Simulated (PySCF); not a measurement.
# Si2H4Br2 (SMILES Br[SiH2][SiH2]Br): levels of theory compared

We compute a comparison of 5 runs (HF/6-311G**, HF/def2-TZVP, B3LYP/6-31G, B3LYP/6-31G*, PBE0/6-311G**) of Si2H4Br2. The job is set up through a Python script.

The calculation is run with PySCF 2.14.0.

## Step 1: The system as given

Si2H4Br2 has 8 atoms, charge 0, and is taken as a singlet. SMILES: `Br[SiH2][SiH2]Br`. The coordinates come from a GFN2-xTB relaxation. This is one conformer, not always the lowest.

Bond lengths: Br1–Si2 2.235 Å, Si2–Si3 2.312 Å, Si3–Br4 2.234 Å, Si2–H5 1.459 Å, Si2–H6 1.459 Å, Si3–H7 1.459 Å, Si3–H8 1.459 Å. Some angles: Br1–Si2–Si3 106.7°, Si2–Si3–Br4 106.8°, Br1–Si2–H5 104.5°, Br1–Si2–H6 104.6°, Si3–Si2–H5 115.5°, Si3–Si2–H6 114.8°, Si2–Si3–H7 115.1°, Si2–Si3–H8 115.4°, Br4–Si3–H7 104.5°, Br4–Si3–H8 104.4°.

## Step 2: Energy and forces at HF/6-311G(d,p) (run 1)

input.xyz reads:

```xyz
8
Br2H4Si2
Br    -1.667650     0.409530     2.207090
Si    -0.394940     0.984600     0.461870
Si     0.415990    -0.980910    -0.446550
Br     1.478840    -0.429640    -2.333010
H     -1.284110     1.754250    -0.401450
H      0.623280     1.865330     1.024560
H      1.426630    -1.662140     0.355800
H     -0.598040    -1.941030    -0.868310
```

run.py reads:

```python
import pyscf.grad
from pyscf import gto, scf

mol = gto.M(
    atom='input.xyz',
    spin=0,
    verbose=3,
    basis='6-311g**',
    charge=0,
    max_memory=1860,
)

mf = scf.RHF(mol)
mf.conv_tol = 1e-10
mf.kernel()
if not mf.converged:
    mf = mf.newton().run(mf.mo_coeff, mf.mo_occ)

e_tot = mf.e_tot
print('E(%s) = %.9f' % ('HF', e_tot))
grad = mf.Gradients().kernel()
mf.analyze()
```

The run is started by

```bash
OMP_NUM_THREADS=1 python run.py
```

Standard output:

```text
converged SCF energy = -5725.03648637689
[... 19 lines left out ...]
MO #10  energy= -58.5143909897268  occ= 2
[... 13 lines left out ...]
MO #24  energy= -4.28758257688586  occ= 2
[... 13 lines left out ...]
MO #38  energy= -3.17842127854999  occ= 2
[... 13 lines left out ...]
MO #52  energy= 0.065219030730723  occ= 0
[... 13 lines left out ...]
MO #66  energy= 0.379182452666267  occ= 0
[... 13 lines left out ...]
MO #80  energy= 0.723431719472189  occ= 0
[... 13 lines left out ...]
MO #94  energy= 1.06103532343335   occ= 0
[... 13 lines left out ...]
MO #108 energy= 1.73176100275627   occ= 0
[... 13 lines left out ...]
MO #122 energy= 2.40076948620889   occ= 0
[... 13 lines left out ...]
MO #136 energy= 4.91929927397721   occ= 0
[... 13 lines left out ...]
MO #150 energy= 12.1959678092923   occ= 0
[... 13 lines left out ...]
MO #164 energy= 1028.35909987551   occ= 0
[... 9 lines left out ...]
Dipole moment(X, Y, Z, Debye):  0.18169,  0.02861,  0.12981
```

Run time: 38 s. Hardware: 1 thread of Intel Xeon at 2.70GHz, shared host; peak memory 0.81 GiB.

## Step 3: Energy and forces at HF/def2-TZVP (run 2)

input.py reads:

```python
from pyscf import gto, scf

mol = gto.M(
    atom='''
Br  -1.667650   0.409530   2.207090
Si  -0.394940   0.984600   0.461870
Si   0.415990  -0.980910  -0.446550
Br   1.478840  -0.429640  -2.333010
H   -1.284110   1.754250  -0.401450
H    0.623280   1.865330   1.024560
H    1.426630  -1.662140   0.355800
H   -0.598040  -1.941030  -0.868310
''',
    verbose=4,
    max_memory=1860,
    basis='def2-tzvp',
    charge=0,
)

myscf = scf.RHF(mol)
myscf.conv_tol = 1e-10
myscf.kernel()
if not myscf.converged:
    myscf = myscf.newton().run(myscf.mo_coeff, myscf.mo_occ)

e_tot = myscf.e_tot
print('E(%s) = %.9f' % ('HF', e_tot))
grad = myscf.nuc_grad_method().kernel()
dip = myscf.dip_moment()
pop, q = myscf.mulliken_pop()
```

The run is started by

```bash
OMP_NUM_THREADS=1 python input.py
```

Standard output:

```text
PySCF version 2.14.0

[... 64 lines left out ...]
converged SCF energy = -5725.1432268435
[... 12 lines left out ...]
Dipole moment(X, Y, Z, Debye):  0.14791,  0.02445,  0.10624
[... 164 lines left out ...]
pop of  3 Br 4f-3         0.00008
pop of  3 Br 4f-2         0.00054
pop of  3 Br 4f-1         0.00054
pop of  3 Br 4f+0         0.00056
pop of  3 Br 4f+1         0.00132
pop of  3 Br 4f+2         0.00042
pop of  3 Br 4f+3         0.00004
pop of  4 H 1s            0.24250
pop of  4 H 2s            0.55834
pop of  4 H 3s            0.20245
pop of  4 H 2px           0.00383
pop of  4 H 2py           0.00325
pop of  4 H 2pz           0.00345
pop of  5 H 1s            0.24261
pop of  5 H 2s            0.55892
pop of  5 H 3s            0.20459
pop of  5 H 2px           0.00457
pop of  5 H 2py           0.00399
pop of  5 H 2pz           0.00196
pop of  6 H 1s            0.24259
pop of  6 H 2s            0.55888
pop of  6 H 3s            0.20465
pop of  6 H 2px           0.00475
pop of  6 H 2py           0.00273
pop of  6 H 2pz           0.00303
pop of  7 H 1s            0.24258
pop of  7 H 2s            0.55841
pop of  7 H 3s            0.20269
pop of  7 H 2px           0.00456
pop of  7 H 2py           0.00458
pop of  7 H 2pz           0.00139
 ** Mulliken atomic charges  **
charge of    0Br =     -0.31072
charge of    1Si =      0.34142
charge of    2Si =      0.34134
charge of    3Br =     -0.31076
charge of    4H =     -0.01381
charge of    5H =     -0.01663
charge of    6H =     -0.01663
charge of    7H =     -0.01420
```

Run time: 1.8 min. Hardware: 1 thread of Intel Xeon at 2.70GHz, shared host; peak memory 1.5 GiB.

Runs 3 to 4 aren't shown in full; the table further down has their settings and results.

## Step 4: Energy and forces at PBE0/6-311G(d,p) (run 5)

run.py reads:

```python
from pyscf import gto, dft

mol = gto.Mole()
mol.atom = [
    ('Br', (-1.667650, 0.409530, 2.207090)),
    ('Si', (-0.394940, 0.984600, 0.461870)),
    ('Si', (0.415990, -0.980910, -0.446550)),
    ('Br', (1.478840, -0.429640, -2.333010)),
    ('H', (-1.284110, 1.754250, -0.401450)),
    ('H', (0.623280, 1.865330, 1.024560)),
    ('H', (1.426630, -1.662140, 0.355800)),
    ('H', (-0.598040, -1.941030, -0.868310)),
]
mol.max_memory = 1860
mol.basis = '6-311g**'
mol.verbose = 4
mol.charge = 0
mol.build()

mf = dft.RKS(mol)
mf.xc = 'pbe0'
mf.conv_tol = 1e-10
mf.grids.level = 5
mf.kernel()
if not mf.converged:
    mf = mf.newton().run(mf.mo_coeff, mf.mo_occ)

energy = mf.e_tot
print('Final energy', energy)
grad = mf.nuc_grad_method().kernel()
mf.analyze()
```

The run is started by

```bash
OMP_NUM_THREADS=1 python run.py
```

Standard output:

```text
PySCF version 2.14.0

[... 92 lines left out ...]
Two-electron Coulomb Energy =         3072.903709173499465
[... 16 lines left out ...]
MO #14  energy= -8.77619975027887  occ= 2
[... 14 lines left out ...]
MO #29  energy= -2.66911329341192  occ= 2
[... 14 lines left out ...]
MO #44  energy= -0.402324961016592 occ= 2
[... 14 lines left out ...]
MO #59  energy= 0.120246062386846  occ= 0
[... 14 lines left out ...]
MO #74  energy= 0.405906790225284  occ= 0
[... 14 lines left out ...]
MO #89  energy= 0.683916527003275  occ= 0
[... 14 lines left out ...]
MO #104 energy= 1.28314843600173   occ= 0
[... 14 lines left out ...]
MO #119 energy= 2.0647543824557    occ= 0
[... 14 lines left out ...]
MO #134 energy= 4.25627893291376   occ= 0
[... 14 lines left out ...]
MO #149 energy= 11.3763340158032   occ= 0
[... 14 lines left out ...]
MO #164 energy= 1021.12649391367   occ= 0
[... 136 lines left out ...]
pop of  3 Br 4dx2-y2      0.00071
pop of  3 Br 5dxy         0.00003
pop of  3 Br 5dyz         0.00008
pop of  3 Br 5dz^2        0.00012
pop of  3 Br 5dxz         0.00013
pop of  3 Br 5dx2-y2      0.00003
pop of  4 H 1s            1.04563
pop of  4 H 2s            0.00520
pop of  4 H 3s            0.00083
pop of  4 H 2px           0.00180
pop of  4 H 2py           0.00120
pop of  4 H 2pz           0.00129
pop of  5 H 1s            1.04694
pop of  5 H 2s            0.00511
pop of  5 H 3s            0.00082
pop of  5 H 2px           0.00181
pop of  5 H 2py           0.00156
pop of  5 H 2pz           0.00090
pop of  6 H 1s            1.04684
pop of  6 H 2s            0.00511
pop of  6 H 3s            0.00082
pop of  6 H 2px           0.00222
pop of  6 H 2py           0.00096
pop of  6 H 2pz           0.00109
pop of  7 H 1s            1.04595
pop of  7 H 2s            0.00519
pop of  7 H 3s            0.00083
pop of  7 H 2px           0.00184
pop of  7 H 2py           0.00184
pop of  7 H 2pz           0.00061
 ** Mulliken atomic charges  **
charge of    0Br =     -0.26888
charge of    1Si =      0.38225
charge of    2Si =      0.38201
charge of    3Br =     -0.26901
charge of    4H =     -0.05595
charge of    5H =     -0.05714
charge of    6H =     -0.05703
charge of    7H =     -0.05626
Dipole moment(X, Y, Z, Debye):  0.15173,  0.02392,  0.10877
```

It took 78 s on 1 thread of Intel Xeon at 2.70GHz, shared host; peak memory 2.1 GiB.

## Step 5: Overview of the runs

| run | level | integration grid | energy (Eh) | dipole moment (D) | HOMO energy (eV) | LUMO energy (eV) | wall time |
| --- | --- | --- | --- | --- | --- | --- | --- |
| 1 | HF/6-311G** | – | -5725.036486 | 0.23 | -10.80 | 1.77 | 38 s |
| 2 | HF/def2-TZVP | – | -5725.143227 | 0.18 | -10.75 | 1.92 | 1.8 min |
| 3 | B3LYP/6-31G | 5 | -5729.003021 | 0.25 | -7.80 | -1.63 | 46 s |
| 4 | B3LYP/6-31G* (spherical functions) | 5 | -5729.221494 | 0.19 | -7.76 | -1.50 | 65 s |
| 5 | PBE0/6-311G** | 5 | -5728.878029 | 0.19 | -8.07 | -1.46 | 78 s |

## Step 6: Summary of results

| quantity | value |
| --- | --- |
| run 5: total energy | -5728.87803 Eh |
| run 5: dipole moment | 0.19 D |
| run 5: HOMO energy | -8.07 eV |
| run 5: LUMO energy | -1.46 eV |
| run 5: HOMO–LUMO gap | 6.61 eV |
| run 5: largest force on an atom | 0.737 eV/Å |

In words: The dipole moment (its size) runs from 0.18 D (HF/def2-TZVP) to 0.25 D (B3LYP/6-31G). The two ends differ in method and basis. The HOMO–LUMO gap runs from 6.17 eV (B3LYP/6-31G) to 12.67 eV (HF/def2-TZVP). Totals of different functionals can't be ranked against each other. All runs together took 5.6 min, the longest 1.8 min.
